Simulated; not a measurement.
**Al2BiB4: one candidate structure**

Aim: relax Al2BiB4 from this start, K2PdBr4 type (P4/mmm, No. 123), and see where it ends.

Computed with an electronic-structure code (DFT PBE, scalar-relativistic, plane waves, PAW, unless a step's input says otherwise).

## 1. Starting point

Symmetry: P4/mmm, No. 123, tetragonal system. Conventional cell: a = 5.552 Å, b = 5.552 Å, c = 3.229 Å, α = 90.00°, β = 90.00°, γ = 90.00°. Around Al (site symmetry mmm) lie 8 B at 2.54 Å. B (site symmetry m2m) has 1 Bi at 1.83 Å and 4 Al at 2.54 Å in its first shell of neighbours. Around Bi (site symmetry 4/mmm) lie 4 B at 1.83 Å.

Structure file:

```cif
data_structure
_symmetry_space_group_name_H-M 'P 1'
_symmetry_Int_Tables_number 1
_cell_length_a 5.5517
_cell_length_b 5.5517
_cell_length_c 3.2288
_cell_angle_alpha 90.000
_cell_angle_beta 90.000
_cell_angle_gamma 90.000
_cell_volume 99.52
loop_
_atom_site_label
_atom_site_type_symbol
_atom_site_fract_x
_atom_site_fract_y
_atom_site_fract_z
_atom_site_occupancy
Al1 Al 0.50000 0.00000 0.50000 1
Al2 Al 0.00000 0.50000 0.50000 1
B1 B 0.23323 0.23323 0.00000 1
B2 B 0.76677 0.23323 0.00000 1
B3 B 0.76677 0.76677 0.00000 1
B4 B 0.23323 0.76677 0.00000 1
Bi1 Bi 0.00000 0.00000 0.00000 1
```

This is candidate A: K2PdBr4 type (P4/mmm, No. 123).

## 2. A first look at the start (candidate A)

File input.yaml:

```yaml
crystal:
  lattice:
    - [5.551685175, 0.0, 0.0]
    - [0.0, 5.551685175, 0.0]
    - [0.0, 0.0, 3.2288043486]
  atoms:
    - { symbol: Al, position: [0.5, 0.0, 0.5] }
    - { symbol: Al, position: [0.0, 0.5, 0.5] }
    - { symbol: B, position: [0.23323, 0.23323, 0.0] }
    - { symbol: B, position: [0.76677, 0.23323, 0.0] }
    - { symbol: B, position: [0.76677, 0.76677, 0.0] }
    - { symbol: B, position: [0.23323, 0.76677, 0.0] }
    - { symbol: Bi, position: [0.0, 0.0, 0.0] }
basis:
  ecutwfc: 420
kpoints:
  mp_grid: { grid: [4, 4, 6] }
hamiltonian:
  xc: pbe
scf:
  occupations: { method: gaussian, width: 0.1 }
  lower_state_search: "off"
output:
  forces: true
  stress: true
  eigenvalues: true
```

Launch:

```console
$ dft run input.yaml --threads 1 --pin off --max-ram 2560MiB --backend cpu --events-out ev --progress --plain --runs-dir out
```

Output, cut to the lines that bear on the results:

```text
Warning: RAYON_NUM_THREADS=1 ignored (pool sized by the plan → 1); use --threads N
[...]
Pseudopotentials: kind: paw
Pseudopotential: Al, paw, valence charge 3, recommended cutoff 420 eV (normal), Al.paw
Pseudopotential: B, paw, valence charge 3, recommended cutoff 420 eV (normal), B.paw
Pseudopotential: Bi, paw, valence charge 15, recommended cutoff 420 eV (normal), Bi.paw
Functional definition: PBE
[...]
Crystal: 7 atoms, lattice volume = 99.516 Å³
Basis set: ecut = 420 eV, 1967 PW (Γ), exchange–correlation on 80×80×48 points (8 copies of the dense FFT grid, shifted against one another)
Bands: 24, of which v1, the nominal top of the filled ones, is band 17 counted from 1 (16 counted from 0)
Symmetry: 16 space group operations
Space group: P4/mmm (ITA 123), of the structure as read, at distance tolerance 4.6e-5 Å
k-points: 24 of 96
[...]
SCF iter   1: F=—  HF=-14074.278724 eV  |F-HF|=—  |Δ(HF+E_count)|=         —  Δρ=8.45e-3  dr2=1.43e-1  ethr=1.77e-3  ⟨swp⟩=7.9  Hψ=3220  notcnv=0  defer=1
[...]
SCF iter   7: F=-14074.248770 eV  HF=-14074.248770 eV  |F-HF|=2.94e-9  |Δ(HF+E_count)|=   2.27e-8  Δρ=3.78e-6  dr2=2.06e-8  ethr=3.03e-10  ⟨swp⟩=12.2  Hψ=3311  notcnv=0
[...]
SCF converged after 7 iterations
Free energy (F): -14074.248770 eV
[...]
E sigma→0 (E₀):  -14074.238409 eV
Entropy (-TS):   -0.020721 eV (-2.960 meV/atom)
Fermi energy:    8.689825 eV
[...]
--- Forces (eV/Å), atoms counted from 1 ---
  atom   1  Al     0.00000000     0.00000000     0.00000000
  atom   2  Al    -0.00000000     0.00000000     0.00000000
  atom   3  B      8.40933297     8.40933297     0.00000000
  atom   4  B     -8.40933297     8.40933297     0.00000000
  atom   5  B     -8.40933297    -8.40933297     0.00000000
  atom   6  B      8.40933297    -8.40933297     0.00000000
  atom   7  Bi     0.00000000     0.00000000     0.00000000
[...]
--- Stress (GPa, compression-positive) ---
       61.026810       0.000000       0.000000
        0.000000      61.026810       0.000000
        0.000000       0.000000      -4.882496
  P = ⅓ Tr σ = 39.0570 GPa (390.570 kbar)
--- Band table (eV; the first three rows and the last of 24) ---
  k-point 0: bands = ["-17.2869", "-16.4686", "-16.2981", "-15.9207", "-15.9207", "-8.1623", "-1.3767", "-1.3767", "1.0860", "1.5678", "5.2651", "5.2651", "5.2827", "6.4574", "9.6901", "9.6901", "10.3577", "10.4992", "10.4992", "11.5099", "12.3083", "12.7322", "14.2832", "14.7788"]
[...]
```

It took 4.2 s on 1 thread of Arm Neoverse V1, shared host; peak memory 0.36 GiB.

The probe gives pressure 39.1 GPa, largest force 11.89 eV/Å, gap on this mesh none (metal). Stress or forces are large, so a loose relaxation on a coarse mesh comes first.

## 3. Coarse relaxation (candidate A)

input.yaml, as its differences from that of step 2:

```diff
@@ -26 +26,6 @@
   eigenvalues: true
+relax:
+  adjacent_minimum: "off"
+  f_tol: 0.04
+  max_steps: 70
+  cell: { stress_tol: 0.4 }
```

Launch:

```console
$ dft run input.yaml --threads 1 --pin off --max-ram 2560MiB --backend cpu --events-out ev --progress --plain --runs-dir out
```

Output:

```text
Warning: RAYON_NUM_THREADS=1 ignored (pool sized by the plan → 1); use --threads N
Engine: dft, aarch64-unknown-linux-gnu
[... 5 set-up lines as earlier in the session ...]
  parameter kappa = 0.804
  parameter beta = 0.06672455060314922
  exchange = pbe_x(kappa = kappa, mu = beta*pi^2/3)
  correlation = pbe_c(beta = beta)
Crystal: 7 atoms, lattice volume = 99.516 Å³
Basis set: ecut = 420 eV, 1967 PW (Γ), exchange–correlation on 80×80×48 points (8 copies of the dense FFT grid, shifted against one another)
Bands: 24, of which v1, the nominal top of the filled ones, is band 17 counted from 1 (16 counted from 0)
[... 2 set-up lines as earlier in the session ...]
k-points: 24 of 96
Non-local potential: Al, projectors of the file, l = 0: 2, l = 1: 2, l = 2: 1
Non-local potential: B, projectors of the file, l = 0: 2, l = 1: 2, l = 2: 1
Non-local potential: Bi, projectors of the file, l = 0: 2, l = 1: 2, l = 2: 2, l = 3: 2
PAW form: soft (Blöchl's): semilocal exchange-correlation on the pseudo side does not see the compensation charge
PAW one-centre angular grid: Al, 110 points (default); XC on 64 Gauss nodes
PAW one-centre angular grid: B, 110 points (default); XC on 64 Gauss nodes
PAW one-centre angular grid: Bi, 590 points (default); XC on 64 Gauss nodes
Initial density: superposition of atomic densities (neutral atoms: chi_scale 0, normalization atom), corrected by the library's trained network
Initial wavefunctions: pseudopotential atomic-orbital guess
Functional: x = pbe(κ = 0.804, μ = 0.2195149727645171), c = pbe(β = 0.06672455060314922)
SCF iter   1: F=—  HF=-14074.278725 eV  |F-HF|=—  |Δ(HF+E_count)|=         —  Δρ=8.45e-3  dr2=1.43e-1  ethr=1.77e-3  ⟨swp⟩=7.9  Hψ=3220  notcnv=0  defer=1
preconditioner: auto → LDOS  [metal: Δε(μ)=0.025 eV  Ē_g=8.131 eV  σ=0.100 eV  W_gap=0.14  n_scr=22 (ndim 8)  ℏωp=17.9 eV  f_vac=0.017  D(μ)=3.49/eV (n_scr^D=30)  β→1.0]
SCF iter   2: F=—  HF=-14074.250695 eV  |F-HF|=—  |Δ(HF+E_count)|=   2.80e-2  Δρ=3.96e-3  dr2=1.65e-2  ethr=4.33e-4  ⟨swp⟩=2.2  Hψ=1101  notcnv=0  defer=45
SCF iter   3: F=—  HF=-14074.249412 eV  |F-HF|=—  |Δ(HF+E_count)|=   1.28e-3  Δρ=1.13e-3  dr2=2.59e-3  ethr=5.00e-5  ⟨swp⟩=2.0  Hψ=842  notcnv=0  defer=45
SCF iter   4: F=—  HF=-14074.248851 eV  |F-HF|=—  |Δ(HF+E_count)|=   5.61e-4  Δρ=4.06e-4  dr2=3.77e-4  ethr=7.86e-6  ⟨swp⟩=2.5  Hψ=817  notcnv=0  defer=45
SCF iter   5: F=—  HF=-14074.248767 eV  |F-HF|=—  |Δ(HF+E_count)|=   8.40e-5  Δρ=8.06e-5  dr2=1.42e-5  ethr=1.14e-6  ⟨swp⟩=2.0  Hψ=724  notcnv=0  defer=45
SCF iter   6: F=—  HF=-14074.248770 eV  |F-HF|=—  |Δ(HF+E_count)|=   2.99e-6  Δρ=1.53e-5  dr2=4.45e-7  ethr=4.29e-8  ⟨swp⟩=2.4  Hψ=924  notcnv=0  defer=45
SCF iter   7: F=-14074.248770 eV  HF=-14074.248770 eV  |F-HF|=2.86e-9  |Δ(HF+E_count)|=   2.23e-8  Δρ=3.79e-6  dr2=2.06e-8  ethr=3.03e-10  ⟨swp⟩=12.2  Hψ=3310  notcnv=0
SCF 1 converged in 7 iterations: F = -14074.248770 eV  dr2 = 2.06e-8
relax step   1: F+E_penalty+E_count = -14074.24876990 eV  Δ(F+E_penalty+E_count) = +0.000e0 eV  max|allowed force component| = 8.409e0 eV/Å  Δτ_max = 0.0000 Å  P = +39.057 GPa  Ω = 99.516 Å³  (7 SCF iters, dr2 threshold 1.00e-7 eV, accepted)
Crystal: 7 atoms, lattice volume = 101.562 Å³
Basis set: ecut = 420 eV, 1999 PW (Γ), exchange–correlation on 80×80×48 points (8 copies of the dense FFT grid, shifted against one another)
Initial density: handed on by an earlier stage of this run
Initial wavefunctions: those handed on with the density
iter 1 solved again at ethr=1.30e-3 eV; its pass at ethr=3.10e-3 eV (dr2=4.29e-1 eV) is discarded
SCF iter   1: F=—  HF=-14081.363258 eV  |F-HF|=—  |Δ(HF+E_count)|=         —  Δρ=2.04e-2  dr2=4.32e-1  ethr=1.30e-3  ⟨swp⟩=1.0  Hψ=3793  notcnv=0
preconditioner: auto → Kerker (q_TF=auto, 2.262 Å⁻¹)  [metal: Δε(μ)=0.009 eV  Ē_g=7.666 eV  σ=0.100 eV  W_gap=0.05  n_scr=22 (ndim 8)  ℏωp=17.7 eV  f_vac=0.002  D(μ)=3.43/eV (n_scr^D=22)]
SCF iter   2: F=—  HF=-14081.253941 eV  |F-HF|=—  |Δ(HF+E_count)|=   1.09e-1  Δρ=1.11e-2  dr2=1.25e-1  ethr=1.30e-3  ⟨swp⟩=2.0  Hψ=722  notcnv=0
SCF iter   3: F=—  HF=-14081.212578 eV  |F-HF|=—  |Δ(HF+E_count)|=   4.14e-2  Δρ=1.37e-3  dr2=1.99e-3  ethr=3.80e-4  ⟨swp⟩=2.3  Hψ=1037  notcnv=0
SCF iter   4: F=—  HF=-14081.212582 eV  |F-HF|=—  |Δ(HF+E_count)|=   3.98e-6  Δρ=3.09e-4  dr2=1.57e-4  ethr=6.02e-6  ⟨swp⟩=2.6  Hψ=1041  notcnv=0
SCF iter   5: F=—  HF=-14081.212631 eV  |F-HF|=—  |Δ(HF+E_count)|=   4.95e-5  Δρ=8.48e-5  dr2=1.90e-5  ethr=4.75e-7  ⟨swp⟩=2.4  Hψ=778  notcnv=0
SCF iter   6: F=—  HF=-14081.212646 eV  |F-HF|=—  |Δ(HF+E_count)|=   1.46e-5  Δρ=3.05e-5  dr2=2.42e-6  ethr=5.77e-8  ⟨swp⟩=2.0  Hψ=762  notcnv=0
SCF iter   7: F=-14081.212649 eV  HF=-14081.212648 eV  |F-HF|=1.32e-7  |Δ(HF+E_count)|=   2.62e-6  Δρ=9.96e-6  dr2=1.73e-7  ethr=2.12e-9  ⟨swp⟩=8.2  Hψ=2807  notcnv=0
SCF 2 converged in 7 iterations: F = -14081.212649 eV  dr2 = 1.73e-7
relax step   2: F+E_penalty+E_count = -14081.21264858 eV  Δ(F+E_penalty+E_count) = -6.964e0 eV  max|allowed force component| = 3.472e0 eV/Å  Δτ_max = 0.1987 Å  P = +10.688 GPa  Ω = 101.562 Å³  energy of the carried Pulay correction = -1.702e-3 eV  (7 SCF iters, dr2 threshold 7.00e-7 eV, accepted)
Crystal: 7 atoms, lattice volume = 97.810 Å³
Basis set: ecut = 420 eV, 1911 PW (Γ), exchange–correlation on 80×80×48 points (8 copies of the dense FFT grid, shifted against one another)
iter 1 solved again at ethr=7.10e-4 eV; its pass at ethr=3.10e-3 eV (dr2=2.34e-1 eV) is discarded
SCF iter   1: F=—  HF=-14084.425914 eV  |F-HF|=—  |Δ(HF+E_count)|=         —  Δρ=1.14e-2  dr2=2.37e-1  ethr=7.10e-4  ⟨swp⟩=1.0  Hψ=3689  notcnv=0
preconditioner: auto → Kerker (q_TF=auto, 2.276 Å⁻¹)  [metal: Δε(μ)=0.020 eV  Ē_g=7.866 eV  σ=0.100 eV  W_gap=0.11  n_scr=18 (ndim 8)  ℏωp=18.0 eV  f_vac=0.000  D(μ)=3.64/eV (n_scr^D=38)]
SCF iter   2: F=—  HF=-14084.390238 eV  |F-HF|=—  |Δ(HF+E_count)|=   3.57e-2  Δρ=6.61e-3  dr2=7.81e-2  ethr=7.10e-4  ⟨swp⟩=1.0  Hψ=577  notcnv=0
SCF iter   3: F=—  HF=-14084.373418 eV  |F-HF|=—  |Δ(HF+E_count)|=   1.68e-2  Δρ=1.02e-3  dr2=1.32e-3  ethr=2.37e-4  ⟨swp⟩=2.0  Hψ=859  notcnv=0
SCF iter   4: F=—  HF=-14084.373339 eV  |F-HF|=—  |Δ(HF+E_count)|=   7.91e-5  Δρ=2.23e-4  dr2=8.16e-5  ethr=4.00e-6  ⟨swp⟩=2.6  Hψ=952  notcnv=0
SCF iter   5: F=—  HF=-14084.373294 eV  |F-HF|=—  |Δ(HF+E_count)|=   4.50e-5  Δρ=7.33e-5  dr2=1.42e-5  ethr=2.47e-7  ⟨swp⟩=2.3  Hψ=878  notcnv=0
SCF iter   6: F=—  HF=-14084.373299 eV  |F-HF|=—  |Δ(HF+E_count)|=   5.13e-6  Δρ=2.79e-5  dr2=1.45e-6  ethr=4.31e-8  ⟨swp⟩=2.0  Hψ=788  notcnv=0
SCF iter   7: F=-14084.373301 eV  HF=-14084.373301 eV  |F-HF|=5.83e-8  |Δ(HF+E_count)|=   1.41e-6  Δρ=6.85e-6  dr2=4.48e-8  ethr=2.12e-9  ⟨swp⟩=7.1  Hψ=2696  notcnv=0
SCF 3 converged in 7 iterations: F = -14084.373301 eV  dr2 = 4.48e-8
relax step   3: F+E_penalty+E_count = -14084.37330089 eV  Δ(F+E_penalty+E_count) = -3.161e0 eV  max|allowed force component| = 2.861e0 eV/Å  Δτ_max = 0.1939 Å  P = +1.087 GPa  Ω = 97.810 Å³  energy of the carried Pulay correction = +1.445e-3 eV  (7 SCF iters, dr2 threshold 7.00e-7 eV, accepted)
[... 13 lines left out ...]
relax step   4: F+E_penalty+E_count = -14087.49349295 eV  Δ(F+E_penalty+E_count) = -3.120e0 eV  max|allowed force component| = 2.696e0 eV/Å  Δτ_max = 0.1948 Å  P = -2.199 GPa  Ω = 92.729 Å³  energy of the carried Pulay correction = +5.904e-3 eV  (7 SCF iters, dr2 threshold 7.00e-7 eV, accepted)
[... 11 lines left out ...]
relax step   5: F+E_penalty+E_count = -14089.51235754 eV  Δ(F+E_penalty+E_count) = -2.019e0 eV  max|allowed force component| = 3.779e-1 eV/Å  Δτ_max = 0.1997 Å  P = +3.568 GPa  Ω = 88.347 Å³  energy of the carried Pulay correction = +9.942e-3 eV  (7 SCF iters, dr2 threshold 7.00e-7 eV, accepted)
[... 12 lines left out ...]
relax step   6: F+E_penalty+E_count = -14089.41112376 eV  Δ(F+E_penalty+E_count) = +1.012e-1 eV  max|allowed force component| = 9.224e-3 eV/Å  Δτ_max = 0.0617 Å  P = -5.912 GPa  Ω = 101.340 Å³  energy of the carried Pulay correction = -1.519e-3 eV  (7 SCF iters, dr2 threshold 7.00e-7 eV, rejected (line search))
[... 13 lines left out ...]
relax step   7: F+E_penalty+E_count = -14089.56534667 eV  Δ(F+E_penalty+E_count) = -5.299e-2 eV  max|allowed force component| = 3.668e-1 eV/Å  Δτ_max = 0.0541 Å  P = +0.790 GPa  Ω = 93.155 Å³  energy of the carried Pulay correction = +5.521e-3 eV  (8 SCF iters, accepted)
[... 10 lines left out ...]
relax step   8: F+E_penalty+E_count = -14089.58916845 eV  Δ(F+E_penalty+E_count) = -2.382e-2 eV  max|allowed force component| = 2.573e-3 eV/Å  Δτ_max = 0.0229 Å  P = -0.055 GPa  Ω = 92.988 Å³  energy of the carried Pulay correction = +5.670e-3 eV  (5 SCF iters, dr2 threshold 7.00e-7 eV, accepted)
Basis set: ecut = 420 eV, 1843 PW (Γ), exchange–correlation on 72×72×48 points (8 copies of the dense FFT grid, shifted against one another)
Initial wavefunctions: pseudopotential atomic-orbital guess (no wavefunctions were taken with the density)
iter 1 solved again at ethr=4.10e-7 eV; its pass at ethr=3.10e-3 eV (dr2=1.35e-4 eV) is discarded
SCF iter   1: F=—  HF=-14089.587479 eV  |F-HF|=—  |Δ(HF+E_count)|=         —  Δρ=2.81e-4  dr2=4.13e-6  ethr=4.10e-7  ⟨swp⟩=3.2  Hψ=4319  notcnv=0
preconditioner: auto → Kerker (q_TF=auto, 2.296 Å⁻¹)  [metal: Δε(μ)=0.049 eV  Ē_g=8.587 eV  σ=0.100 eV  W_gap=0.27  n_scr=18 (ndim 8)  ℏωp=18.5 eV  f_vac=0.000  D(μ)=3.61/eV (n_scr^D=30)]
SCF iter   2: F=—  HF=-14089.587720 eV  |F-HF|=—  |Δ(HF+E_count)|=   2.40e-4  Δρ=1.46e-4  dr2=1.18e-6  ethr=1.25e-8  ⟨swp⟩=2.5  Hψ=963  notcnv=0
SCF iter   3: F=-14089.587770 eV  HF=-14089.587770 eV  |F-HF|=1.33e-8  |Δ(HF+E_count)|=   5.02e-5  Δρ=3.87e-6  dr2=4.35e-9  ethr=1.36e-11  ⟨swp⟩=6.3  Hψ=3198  notcnv=0
SCF 9 converged in 3 iterations: F = -14089.587770 eV  dr2 = 4.35e-9
relax step   9: F+E_penalty+E_count = -14089.58776986 eV  Δ(F+E_penalty+E_count) = +1.399e-3 eV  max|allowed force component| = 3.275e-3 eV/Å  Δτ_max = 0.0000 Å  P = -0.089 GPa  Ω = 92.988 Å³  stress off target by 1.54e-1 GPa  SCF on the basis re-selected at this cell (its energy is not comparable with the rows above)  (3 SCF iters)
basis re-selected at this cell: Δ(F+E_penalty+E_count) = +1.399e-3 eV, ΔP = -0.034 GPa vs the last step (what re-selecting the basis moved, of the pressure what is left beyond the Pulay correction that the steps carried, after the strain that the cell walked since its last selection, with what the two solves' SCF thresholds leave and, on support functions, any second-order correction that the steps lacked; it is no measure of the basis error at this ecutwfc). The dense FFT grid was sized anew with the basis: this SCF ran on 36×36×24 points, the steps before it on 40×40×24, so part of this shift can come from that change (see relax.cell in the input reference). This SCF's stress stands 1.54e-1 GPa from its target on what of the cell is left free (relax.cell.stress_tol is 4.00e-1 GPa) and its largest allowed force component is 3.27e-3 eV/Å (relax.f_tol is 4.00e-2 eV/Å): within both
SCF converged after 3 iterations
Free energy (F): -14089.587770 eV
Harris-Foulkes:  -14089.587770 eV  (|F-HF|=1.33e-8)
Internal energy: -14089.569726 eV  (E = F + TS)
E sigma→0 (E₀):  -14089.578748 eV
Entropy (-TS):   -0.018044 eV (-2.578 meV/atom)
Fermi energy:    10.153408 eV
--- Per-component energies (eV) ---
  E_band       = -31.920255
  E_kinetic    = 531.523289
  E_local      = -1786.219285  (includes V_loc(G=0)·N_el)
  E_nonlocal   = 630.398244
  E_hartree    = 623.468874
  E_xc         = -355.362266
  E_vxc        = -349.945503  (∫ρ·V_xc dr)
  E_paw        = -11912.555499  (= ΣΔE_a)
  E_vpaw       = -304.615857  (= ΣTr[D̂ρ^β])
  E_aug_tail   = -0.000472  (compensation charges beyond the density's cutoff)
  E_ewald      = -1820.822610
  E_smearing   = -0.018044  (= −TS)
  E_closure    = -0.000000  (closes the sum)
  Σ components = -14089.587770   (vs F -14089.587770, Δ=0.00e0)
--- Forces (eV/Å), atoms counted from 1 ---
  atom   1  Al     0.00000000     0.00000000     0.00000000
  atom   2  Al     0.00000000     0.00000000     0.00000000
  atom   3  B     -0.00327480    -0.00327480     0.00000000
  atom   4  B      0.00327480    -0.00327480     0.00000000
  atom   5  B      0.00327480     0.00327480     0.00000000
  atom   6  B     -0.00327480     0.00327480     0.00000000
  atom   7  Bi     0.00000000     0.00000000     0.00000000
  max |Σ_I F_I| component: 4.51e-17 eV/Å
--- Stress (GPa, compression-positive) ---
       -0.154257       0.000000       0.000000
        0.000000      -0.154257       0.000000
        0.000000       0.000000       0.042298
  P = ⅓ Tr σ = -0.0887 GPa (-0.887 kbar)
--- Band table (eV; the first three rows and the last of 24) ---
  k-point 0: bands = ["-13.2105", "-13.1292", "-13.1070", "-13.0602", "-13.0602", "-4.1666", "-0.9169", "1.8044", "1.8044", "2.8386", "5.9115", "5.9115", "6.2225", "7.3586", "7.6040", "11.8102", "11.8102", "11.8781", "12.4595", "12.9631", "14.9036", "14.9166", "14.9166", "15.5969"]
  k-point 1: bands = ["-13.1645", "-13.1272", "-13.1046", "-13.0772", "-13.0772", "-3.8793", "-0.7345", "2.0568", "2.0568", "3.1184", "5.0873", "6.1411", "6.1411", "7.1146", "7.8394", "10.1893", "10.1893", "10.3517", "11.0517", "14.4528", "14.5732", "14.5732", "14.6709", "15.0263"]
  k-point 2: bands = ["-13.1232", "-13.1110", "-13.1110", "-13.0998", "-13.0722", "-3.1294", "-0.2985", "2.7015", "2.7015", "2.8724", "3.8673", "6.6916", "6.6916", "7.3126", "8.0745", "8.0745", "8.3062", "8.4749", "8.8618", "12.7234", "13.3361", "13.3361", "14.2605", "15.3395"]
  k-point 23: bands = ["-13.1294", "-13.1294", "-13.1241", "-13.0922", "-13.0229", "-1.4681", "-0.9116", "1.5412", "1.5412", "4.1751", "4.3038", "4.8251", "4.8251", "7.0095", "8.0027", "8.6884", "8.6884", "11.0349", "13.1331", "13.1331", "13.3725", "14.0155", "14.0155", "14.1120"]
--- Relaxed structure (8 steps of the walk, 7 accepted, 1 SCFs on fresh bases) ---
  F+E_penalty+E_count = -14089.58776986 eV   max|allowed force component| = 3.275e-3 eV/Å   (the final SCF, on the basis selected at the relaxed cell)
  cell:  # Å, volume = 92.9883 Å³
    - [5.215734375214671, -4.845301585158092e-33, 0.0]
    - [-4.845301585158092e-33, 5.215734375214671, 0.0]
    - [0.0, 0.0, 3.4182005013253334]
  atoms:
    - { symbol: Al, position: [0.5000000000000001, 2.6782963905217276e-18, 0.5000000000000001] }
    - { symbol: Al, position: [7.142123708057962e-19, 0.5000000000000001, 0.5000000000000001] }
    - { symbol: B, position: [0.33745347123442243, 0.33745347123442243, 0.0] }
    - { symbol: B, position: [0.6625465287655777, 0.33745347123442243, 0.0] }
    - { symbol: B, position: [0.6625465287655777, 0.6625465287655777, 0.0] }
    - { symbol: B, position: [0.33745347123442243, 0.6625465287655777, 0.0] }
    - { symbol: Bi, position: [7.142123708057963e-19, 2.6782963905217276e-18, 0.0] }
```

It took 41 s on 1 thread of Arm Neoverse V1, shared host; peak memory 0.38 GiB.

Relaxation path:

```csv
step,energy from step 1 (eV/cell),largest force component (eV/Å),pressure (GPa),volume (Å³)
1,0.0000,8.4093,39.06,99.52
2,-6.9639,3.4722,10.69,101.56
3,-10.1245,2.8607,1.09,97.81
4,-13.2447,2.6958,-2.20,92.73
5,-15.2636,0.3779,3.57,88.35
6,-15.1624,0.0092,-5.91,101.34
7,-15.3166,0.3668,0.79,93.15
8,-15.3404,0.0026,-0.06,92.99
9,-15.3390,0.0033,-0.09,92.99
```

Step 1 is the start. Step 9 repeats the geometry before it on a plane-wave basis chosen anew for that cell, so its energy need not be comparable with the rows above. Step 6 was tried and not accepted.

|  | before | after | change |
| --- | --- | --- | --- |
| a (Å) | 5.552 | 5.216 | -6.1 % |
| b (Å) | 5.552 | 5.216 | -6.1 % |
| c (Å) | 3.229 | 3.418 | +5.9 % |
| volume (Å³/atom) | 14.22 | 13.28 | -6.6 % |
| shortest distance (Å) | 1.831 | 1.696 | -7.4 % |
| space group (0.01 Å) | P4/mmm | P4/mmm | same |

Forces and stress were held to the start's 16 operations: a distortion of lower symmetry was not tested.

(Continued in part 2 of 2.)
